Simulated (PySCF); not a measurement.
# CBr₃F: NMR shieldings, spin-spin couplings, relativistic core levels, part 2 of 2

PySCF 2.14.0. Atoms count from 0. Earlier steps stand in the parts before.

### Step 8. NMR shieldings: PBE0/pcJ-1 Br:dyall-v2z, spin-free

The job: settings as JSON, then the geometry in Å.

```
{"job": {"kind": "hnmr", "xc": "PBE0", "basis": {"default": "pcJ-1", "Br": "dyall-v2z"}, "rel": "sf"}, "charge": 0, "multiplicity": 1}
F     -1.111477    -0.111403    -0.893279
C     -0.076177    -0.020258    -0.071772
Br     1.429932    -0.930343    -0.877175
Br    -0.546934    -0.854647     1.609865
Br     0.334122     1.851943     0.197037
```

Level: PBE0/pcJ-1 Br:dyall-v2z GIAO NMR shielding, spin-free X2C, Gaussian nuclei, gas phase.

What it wrote:

```text
spin-free SCF
coarse grid: 32480 points
cycle   1  E = -7955.7928927278  dE =  4.827e-01  |g| = 8.394e-01  |ddm| = 2.343e+00
cycle   2  E = -7955.3805520769  dE =  4.123e-01  |g| = 1.656e+00  |ddm| = 1.507e+00
cycle   3  E = -7955.9276549767  dE = -5.471e-01  |g| = 1.075e-01  |ddm| = 1.070e+00
cycle   4  E = -7955.9274510919  dE =  2.039e-04  |g| = 1.027e-01  |ddm| = 1.305e-01
cycle   5  E = -7955.9290318175  dE = -1.581e-03  |g| = 1.403e-02  |ddm| = 7.585e-02
cycle   6  E = -7955.9290613686  dE = -2.955e-05  |g| = 1.531e-03  |ddm| = 9.523e-03
cycle   7  E = -7955.9290615994  dE = -2.308e-07  |g| = 3.972e-04  |ddm| = 1.216e-03
final grid: 62040 points
cycle   8  E = -7955.9295084481  dE = -1.884e-07  |g| = 1.051e-03  |ddm| = 7.131e-04
cycle   9  E = -7955.9295083840  dE =  6.407e-08  |g| = 6.867e-04  |ddm| = 8.580e-04
cycle  10  E = -7955.9295084073  dE = -2.328e-08  |g| = 5.522e-04  |ddm| = 9.689e-04
cycle  11  E = -7955.9295084803  dE = -7.303e-08  |g| = 1.388e-04  |ddm| = 4.884e-04
cycle  12  E = -7955.9295084820  dE = -1.615e-09  |g| = 7.463e-06  |ddm| = 5.643e-05
converged SCF energy = -7955.9295084820
check of the scalar solution
cycle   1  E = -7955.9295084820  dE = -7.956e+03  |FDS-SDF| = 7.463e-06
cycle   2  E = -7955.9295084819  dE =  8.913e-11  |FDS-SDF| = 9.025e-06
converged, E = -7955.9295084819

Field gradients (au) and densities at the nuclei (bohr^-3)
atom        Vxx        Vyy        Vzz        centre      nuclear mean
  0 F     -1.5144    -1.5157     3.0301        449.740        449.720
  1 C     -0.0539    -0.0541     0.1080        125.956        125.954
  2 Br    -4.5138    -4.6404     9.1542      40814.612      40754.858
  3 Br    -4.5137    -4.6428     9.1564      40814.613      40754.859
  4 Br    -4.5133    -4.6418     9.1551      40814.612      40754.858
without picture change
  2 Br                           9.4675                     66242.477
  3 Br                           9.4698                     66242.478
  4 Br                           9.4684                     66242.477

Core orbital energies (eV)
atom   shell        mean    spread
  2 Br 1s       -13365.648   0.000
  2 Br 2s        -1754.837   0.000
  2 Br 3s         -247.824   0.000
  2 Br 4s          -23.092   0.000
  2 Br 2p        -1546.593   0.120
  2 Br 3p         -181.443   0.407
  2 Br 3d          -71.533   0.449
  3 Br 1s       -13365.650   0.000
  3 Br 2s        -1754.838   0.000
  3 Br 3s         -247.826   0.000
  3 Br 4s          -23.093   0.000
  3 Br 2p        -1546.595   0.120
  3 Br 3p         -181.445   0.407
  3 Br 3d          -71.535   0.449
  4 Br 1s       -13365.649   0.000
  4 Br 2s        -1754.837   0.000
  4 Br 3s         -247.824   0.000
  4 Br 4s          -23.092   0.000
  4 Br 2p        -1546.593   0.120
  4 Br 3p         -181.443   0.407
  4 Br 3d          -71.533   0.449

Shielding tensors (ppm)
atom      isotropic    diamagn.    paramagn.     s11        s22        s33       span
  0 F       162.41      471.61     -309.20     160.04     163.58     163.60       3.56
  1 C        25.51      235.35     -209.85      25.37      25.54      25.61       0.24
  2 Br     1058.09     3134.19    -2076.11      76.18     313.26    2784.83    2708.65
  3 Br     1058.33     3134.20    -2075.88      76.02     314.22    2784.73    2708.71
  4 Br     1057.80     3134.21    -2076.41      75.18     313.38    2784.84    2709.66
```

Wall time 1.8 min (1 thread of Arm Neoverse V1, shared host); peak memory 1.4 GiB.

### Step 9. Spin-spin couplings: PBE0/pcJ-1 Br:dyall-v2z, spin-free

The job: settings as JSON, then the geometry in Å.

```
{"job": {"kind": "hj", "xc": "PBE0", "basis": {"default": "pcJ-1", "Br": "dyall-v2z"}, "rel": "sf", "atoms": [2]}, "charge": 0, "multiplicity": 1}
F     -1.111477    -0.111403    -0.893279
C     -0.076177    -0.020258    -0.071772
Br     1.429932    -0.930343    -0.877175
Br    -0.546934    -0.854647     1.609865
Br     0.334122     1.851943     0.197037
```

Method: PBE0/pcJ-1 Br:dyall-v2z indirect spin-spin coupling, X2C without spin-orbit coupling, Gaussian nuclei, gas phase.

What it wrote:

```text
spin-free SCF
coarse grid: 32480 points
cycle   1  E = -7955.7928927278  dE =  4.827e-01  |g| = 8.394e-01  |ddm| = 2.343e+00
cycle   2  E = -7955.3805520769  dE =  4.123e-01  |g| = 1.656e+00  |ddm| = 1.507e+00
cycle   3  E = -7955.9276549767  dE = -5.471e-01  |g| = 1.075e-01  |ddm| = 1.070e+00
cycle   4  E = -7955.9274510919  dE =  2.039e-04  |g| = 1.027e-01  |ddm| = 1.305e-01
cycle   5  E = -7955.9290318175  dE = -1.581e-03  |g| = 1.403e-02  |ddm| = 7.585e-02
cycle   6  E = -7955.9290613686  dE = -2.955e-05  |g| = 1.531e-03  |ddm| = 9.523e-03
cycle   7  E = -7955.9290615994  dE = -2.308e-07  |g| = 3.972e-04  |ddm| = 1.216e-03
final grid: 62040 points
cycle   8  E = -7955.9295084481  dE = -1.884e-07  |g| = 1.051e-03  |ddm| = 7.131e-04
cycle   9  E = -7955.9295083840  dE =  6.407e-08  |g| = 6.867e-04  |ddm| = 8.580e-04
cycle  10  E = -7955.9295084073  dE = -2.328e-08  |g| = 5.522e-04  |ddm| = 9.689e-04
cycle  11  E = -7955.9295084803  dE = -7.303e-08  |g| = 1.388e-04  |ddm| = 4.884e-04
cycle  12  E = -7955.9295084820  dE = -1.615e-09  |g| = 7.463e-06  |ddm| = 5.643e-05
converged SCF energy = -7955.9295084820
two-component SCF
cycle   1  E = -7955.9295084810  dE = -7.956e+03  |FDS-SDF| = 7.463e-06
cycle   2  E = -7955.9295084810  dE =  3.456e-11  |FDS-SDF| = 9.025e-06
converged, E = -7955.9295084810

Indirect spin-spin couplings
  i        j     bonds      J/Hz   K/1e19 T2/J   anisotropy/Hz
  2  79Br   0  19F    2        1.89        0.67       341.6
  2  79Br   1  13C    1     -264.01     -347.60       321.1
  2  79Br   3  79Br   2      -88.43     -116.48       423.2
  2  79Br   4  79Br   2      -88.41     -116.45       423.5
```

Wall time 4.6 min (1 thread of Arm Neoverse V1, shared host); peak memory 1.2 GiB.

### Step 10. NMR shieldings: PBE0/pcJ-1 Br:dyall-v2z (no two-electron spin-orbit screening), spin–orbit

The job: settings as JSON, then the geometry in Å.

```
{"job": {"kind": "hnmr", "xc": "PBE0", "basis": {"default": "pcJ-1", "Br": "dyall-v2z"}, "rel": "so", "snso": false}, "charge": 0, "multiplicity": 1}
F     -1.111477    -0.111403    -0.893279
C     -0.076177    -0.020258    -0.071772
Br     1.429932    -0.930343    -0.877175
Br    -0.546934    -0.854647     1.609865
Br     0.334122     1.851943     0.197037
```

Level: PBE0/pcJ-1 Br:dyall-v2z GIAO NMR shielding, X2C with spin-orbit coupling, one-electron part alone, Gaussian nuclei, gas phase.

What it wrote:

```text
spin-free SCF
coarse grid: 32480 points
cycle   1  E = -7955.7928927278  dE =  4.827e-01  |g| = 8.394e-01  |ddm| = 2.343e+00
cycle   2  E = -7955.3805520769  dE =  4.123e-01  |g| = 1.656e+00  |ddm| = 1.507e+00
cycle   3  E = -7955.9276549767  dE = -5.471e-01  |g| = 1.075e-01  |ddm| = 1.070e+00
cycle   4  E = -7955.9274510919  dE =  2.039e-04  |g| = 1.027e-01  |ddm| = 1.305e-01
cycle   5  E = -7955.9290318175  dE = -1.581e-03  |g| = 1.403e-02  |ddm| = 7.585e-02
cycle   6  E = -7955.9290613686  dE = -2.955e-05  |g| = 1.531e-03  |ddm| = 9.523e-03
cycle   7  E = -7955.9290615994  dE = -2.308e-07  |g| = 3.972e-04  |ddm| = 1.216e-03
final grid: 62040 points
cycle   8  E = -7955.9295084481  dE = -1.884e-07  |g| = 1.051e-03  |ddm| = 7.131e-04
cycle   9  E = -7955.9295083840  dE =  6.407e-08  |g| = 6.867e-04  |ddm| = 8.580e-04
cycle  10  E = -7955.9295084073  dE = -2.328e-08  |g| = 5.522e-04  |ddm| = 9.689e-04
cycle  11  E = -7955.9295084803  dE = -7.303e-08  |g| = 1.388e-04  |ddm| = 4.884e-04
cycle  12  E = -7955.9295084820  dE = -1.615e-09  |g| = 7.463e-06  |ddm| = 5.643e-05
converged SCF energy = -7955.9295084820
two-component SCF
cycle   1  E = -7955.7036035176  dE = -7.956e+03  |FDS-SDF| = 4.026e+01
cycle   2  E = -7956.1943659249  dE = -4.908e-01  |FDS-SDF| = 1.783e-01
cycle   3  E = -7956.1949216638  dE = -5.557e-04  |FDS-SDF| = 8.637e-03
cycle   4  E = -7956.1949855196  dE = -6.386e-05  |FDS-SDF| = 4.136e-03
cycle   5  E = -7956.1949970486  dE = -1.153e-05  |FDS-SDF| = 2.387e-03
cycle   6  E = -7956.1950021984  dE = -5.150e-06  |FDS-SDF| = 4.403e-04
cycle   7  E = -7956.1950023796  dE = -1.812e-07  |FDS-SDF| = 3.198e-04
cycle   8  E = -7956.1950023998  dE = -2.019e-08  |FDS-SDF| = 3.540e-05
converged, E = -7956.1950023998

Field gradients (au) and densities at the nuclei (bohr^-3)
atom        Vxx        Vyy        Vzz        centre      nuclear mean
  0 F     -1.5130    -1.5143     3.0274        449.739        449.719
  1 C     -0.0539    -0.0541     0.1081        125.960        125.958
  2 Br    -4.4985    -4.6224     9.1209      40818.343      40758.589
  3 Br    -4.4983    -4.6248     9.1231      40818.343      40758.590
  4 Br    -4.4980    -4.6238     9.1218      40818.343      40758.589
without picture change
  2 Br                           9.4278                     66241.852
  3 Br                           9.4301                     66241.853
  4 Br                           9.4287                     66241.853

Core orbital energies (eV)
atom   shell        mean    spread
  2 Br 1s       -13365.443   0.000
  2 Br 2s        -1754.790   0.000
  2 Br 3s         -247.809   0.000
  2 Br 4s          -23.087   0.000
  2 Br 2p1/2     -1580.387   0.000
  2 Br 2p3/2     -1530.127   0.079
  2 Br 3p1/2      -186.396   0.000
  2 Br 3p3/2      -179.025   0.265
  2 Br 3d3/2       -72.439   0.299
  2 Br 3d5/2       -70.917   0.400
  3 Br 1s       -13365.445   0.000
  3 Br 2s        -1754.792   0.000
  3 Br 3s         -247.811   0.000
  3 Br 4s          -23.088   0.000
  3 Br 2p1/2     -1580.388   0.000
  3 Br 2p3/2     -1530.129   0.079
  3 Br 3p1/2      -186.397   0.000
  3 Br 3p3/2      -179.027   0.265
  3 Br 3d3/2       -72.441   0.299
  3 Br 3d5/2       -70.919   0.400
  4 Br 1s       -13365.443   0.000
  4 Br 2s        -1754.790   0.000
  4 Br 3s         -247.810   0.000
  4 Br 4s          -23.087   0.000
  4 Br 2p1/2     -1580.387   0.000
  4 Br 2p3/2     -1530.128   0.079
  4 Br 3p1/2      -186.396   0.000
  4 Br 3p3/2      -179.025   0.265
  4 Br 3d3/2       -72.439   0.299
  4 Br 3d5/2       -70.918   0.400

Shielding tensors (ppm)
atom      isotropic    diamagn.    paramagn.     s11        s22        s33       span
  0 F       173.45      468.49     -295.04     154.90     182.72     182.73      27.83
  1 C       148.56      234.72      -86.16     112.29     112.32     221.07     108.77
  2 Br     1436.55     2984.44    -1547.89     575.46     802.76    2931.43    2355.97
  3 Br     1436.81     2984.45    -1547.64     575.35     803.79    2931.29    2355.94
  4 Br     1436.29     2984.46    -1548.17     574.52     802.95    2931.41    2356.89
```

Run time: 6.2 min. Hardware: 1 thread of Arm Neoverse V1, shared host; peak memory 1.8 GiB.

Key values:

| quantity | value |
| --- | --- |
| energy from spin-orbit coupling | -0.2655 Eh |

### Step 11. Shieldings side by side

| run | Br4 | Br3 | Br2 | C1 | F0 | time |
| --- | --- | --- | --- | --- | --- | --- |
| step 3, PBE0/pcJ-1 Br:dyall-v2z, spin–orbit | 1429.7 | 1430.3 | 1430.0 | 142.6 | 172.9 | 6.5 min |
| step 6, PBE0/pcJ-1 Br:dyall-v2z, non-relativistic | 1121.2 | 1121.7 | 1121.4 | 29.5 | 167.1 | 98 s |
| step 8, PBE0/pcJ-1 Br:dyall-v2z, spin-free | 1057.8 | 1058.3 | 1058.1 | 25.5 | 162.4 | 1.8 min |
| step 10, PBE0/pcJ-1 Br:dyall-v2z (no two-electron spin-orbit screening), spin–orbit (one-electron part alone) | 1436.3 | 1436.8 | 1436.6 | 148.6 | 173.4 | 6.2 min |

### Step 12. What came out

This closing draws on all 2 parts.

```
                                                                                                                                       quantity                                                       value
                                                                                                                                    point group                                                         C3v
                                                                                                           rotational constants (main isotopes)                                        1.08, 1.08, 0.63 GHz
                                                                  energy from spin-orbit coupling (step 3, PBE0/pcJ-1 Br:dyall-v2z, spin–orbit)                                                  -0.2344 Eh
                                                                                       shieldings (step 3, PBE0/pcJ-1 Br:dyall-v2z, spin–orbit)  F0 172.9, C1 142.6, Br2 1430.0, Br3 1430.3, Br4 1429.7 ppm
                                                                  energy from spin-orbit coupling (step 4, PBE0/pcJ-1 Br:dyall-v2z, spin–orbit)                                                  -0.2344 Eh
                                                                         largest reduced coupling (step 4, PBE0/pcJ-1 Br:dyall-v2z, spin–orbit)                   Br2–C1: J = -214.6 Hz, K = -283·10¹⁹ T²/J
                                                                         Br2 3d5/2 binding energy (step 5, PBE0/pcJ-1 Br:dyall-v2z, spin–orbit)                                      76.6 eV, 3d3/2 77.6 eV
                                                                  energy from spin-orbit coupling (step 5, PBE0/pcJ-1 Br:dyall-v2z, spin–orbit)                                                  -0.2344 Eh
                                                                                 shieldings (step 6, PBE0/pcJ-1 Br:dyall-v2z, non-relativistic)   F0 167.1, C1 29.5, Br2 1121.4, Br3 1121.7, Br4 1121.2 ppm
                                                                   largest reduced coupling (step 7, PBE0/pcJ-1 Br:dyall-v2z, non-relativistic)                   Br2–C1: J = -229.7 Hz, K = -302·10¹⁹ T²/J
                                                                                        shieldings (step 8, PBE0/pcJ-1 Br:dyall-v2z, spin-free)   F0 162.4, C1 25.5, Br2 1058.1, Br3 1058.3, Br4 1057.8 ppm
                                                                          largest reduced coupling (step 9, PBE0/pcJ-1 Br:dyall-v2z, spin-free)                   Br2–C1: J = -264.0 Hz, K = -348·10¹⁹ T²/J
energy from spin-orbit coupling (step 10, PBE0/pcJ-1 Br:dyall-v2z (no two-electron spin-orbit screening), spin–orbit (one-electron part alone))                                                  -0.2655 Eh
                     shieldings (step 10, PBE0/pcJ-1 Br:dyall-v2z (no two-electron spin-orbit screening), spin–orbit (one-electron part alone))  F0 173.4, C1 148.6, Br2 1436.6, Br3 1436.8, Br4 1436.3 ppm
```

Over 5 steps the energy fell by 0.013 eV; of the close pairs, C1–Br4 changed most, 1.948 to 1.935 Å. No frequency check was run at this level, so the end point may be a saddle. Br4 (with its equivalent atoms) moves most between the runs, by 378 ppm; the labels say what changes from run to run.
